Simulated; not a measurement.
# AlBO3: what a guessed cell relaxes into

Aim: relax a trial structure of AlBO3 and see where it ends.

Computed with an electronic-structure code (DFT PBE, scalar-relativistic, plane waves, PAW, unless a step's input says otherwise).

## Step 1: The starting structure

The structure is cubic, space group P4_132 (No. 213). Conventional cell: a = 8.246 Å, b = 8.246 Å, c = 8.246 Å, α = 90.00°, β = 90.00°, γ = 90.00°. Al (site symmetry 32) is surrounded by 3 O at 1.62 Å. B (site symmetry 32) has 3 O at 1.30 Å as nearest neighbours. Around O (site symmetry 2) lie 1 B at 1.30 Å and 1 Al at 1.62 Å.

Structure file:

```xyz
20
Lattice="8.2457 0.0000 0.0000 0.0000 8.2457 0.0000 0.0000 0.0000 8.2457" Properties=species:S:1:pos:R:3 pbc="T T T"
Al    7.2150    7.2150    7.2150
Al    5.1536    1.0307    3.0921
Al    1.0307    3.0921    5.1536
Al    3.0921    5.1536    1.0307
B     3.0921    3.0921    3.0921
B     1.0307    5.1536    7.2150
B     5.1536    7.2150    1.0307
B     7.2150    1.0307    5.1536
O     0.1114    6.0729    7.2150
O     6.0729    7.2150    0.1114
O     7.2150    0.1114    6.0729
O     4.0114    2.1729    3.0921
O     5.1536    8.1343    1.9500
O     6.2957    1.0307    4.2343
O     2.1729    3.0921    4.0114
O     1.0307    4.2343    6.2957
O     8.1343    1.9500    5.1536
O     3.0921    4.0114    2.1729
O     1.9500    5.1536    8.1343
O     4.2343    6.2957    1.0307
```

Recipe of the guess: 3-connected net, bridging atoms on its edges (P4_132, No. 213). The dimensions are guesses.

## Step 2: The guess as it stands, on a coarse mesh

File input.yaml:

```yaml
crystal:
  lattice:
    - [8.24572275, 0.0, 0.0]
    - [0.0, 8.24572275, 0.0]
    - [0.0, 0.0, 8.24572275]
  atoms:
    - { symbol: Al, position: [0.875, 0.875, 0.875] }
    - { symbol: Al, position: [0.625, 0.125, 0.375] }
    - { symbol: Al, position: [0.125, 0.375, 0.625] }
    - { symbol: Al, position: [0.375, 0.625, 0.125] }
    - { symbol: B, position: [0.375, 0.375, 0.375] }
    - { symbol: B, position: [0.125, 0.625, 0.875] }
    - { symbol: B, position: [0.625, 0.875, 0.125] }
    - { symbol: B, position: [0.875, 0.125, 0.625] }
    - { symbol: O, position: [0.01351427, 0.73648573, 0.875] }
    - { symbol: O, position: [0.73648573, 0.875, 0.01351427] }
    - { symbol: O, position: [0.875, 0.01351427, 0.73648573] }
    - { symbol: O, position: [0.48648573, 0.26351427, 0.375] }
    - { symbol: O, position: [0.625, 0.98648573, 0.23648573] }
    - { symbol: O, position: [0.76351427, 0.125, 0.51351427] }
    - { symbol: O, position: [0.26351427, 0.375, 0.48648573] }
    - { symbol: O, position: [0.125, 0.51351427, 0.76351427] }
    - { symbol: O, position: [0.98648573, 0.23648573, 0.625] }
    - { symbol: O, position: [0.375, 0.48648573, 0.26351427] }
    - { symbol: O, position: [0.23648573, 0.625, 0.98648573] }
    - { symbol: O, position: [0.51351427, 0.76351427, 0.125] }
basis:
  ecutwfc: 420
kpoints:
  mp_grid: { grid: [2, 2, 2] }
hamiltonian:
  xc: pbe
scf:
  occupations: { method: gaussian, width: 0.1 }
  lower_state_search: "off"
output:
  forces: true
  stress: true
  eigenvalues: true
```

Launch:

```console
$ dft run input.yaml --threads 1 --pin off --max-ram 2560MiB --backend cpu --events-out ev --progress --plain --runs-dir out
```

The log of the run, cut to the lines that bear on the results:

```text
[...]
SCF converged after 7 iterations
Free energy (F): -9598.942625 eV
[...]
E sigma→0 (E₀):  -9598.942625 eV
Fermi energy:    -0.621854 eV
[...]
--- Forces (eV/Å), atoms counted from 1 ---
  atom   1  Al     0.00000000     0.00000000     0.00000000
  atom   2  Al     0.00000000    -0.00000000     0.00000000
  atom   3  Al    -0.00000000    -0.00000000     0.00000000
  atom   4  Al     0.00000000     0.00000000     0.00000000
  atom   5  B      0.00000000     0.00000000     0.00000000
  atom   6  B      0.00000000    -0.00000000     0.00000000
  atom   7  B      0.00000000     0.00000000     0.00000000
  atom   8  B     -0.00000000    -0.00000000     0.00000000
[...]
--- Stress (GPa, compression-positive) ---
        9.847456       0.000000      -0.000000
        0.000000       9.847456       0.000000
       -0.000000      -0.000000       9.847456
  P = ⅓ Tr σ = 9.8475 GPa (98.475 kbar)
--- Band table (eV) ---
[...]
```

It took 8 s on 1 thread of Arm Neoverse V2, shared host; peak memory 0.66 GiB.

From the probe: pressure 9.8 GPa, largest force 1.79 eV/Å, gap on this mesh 4.30 eV. A guess like this is first relaxed loosely on the coarse mesh.

(Part 1 of 3 ends here.)
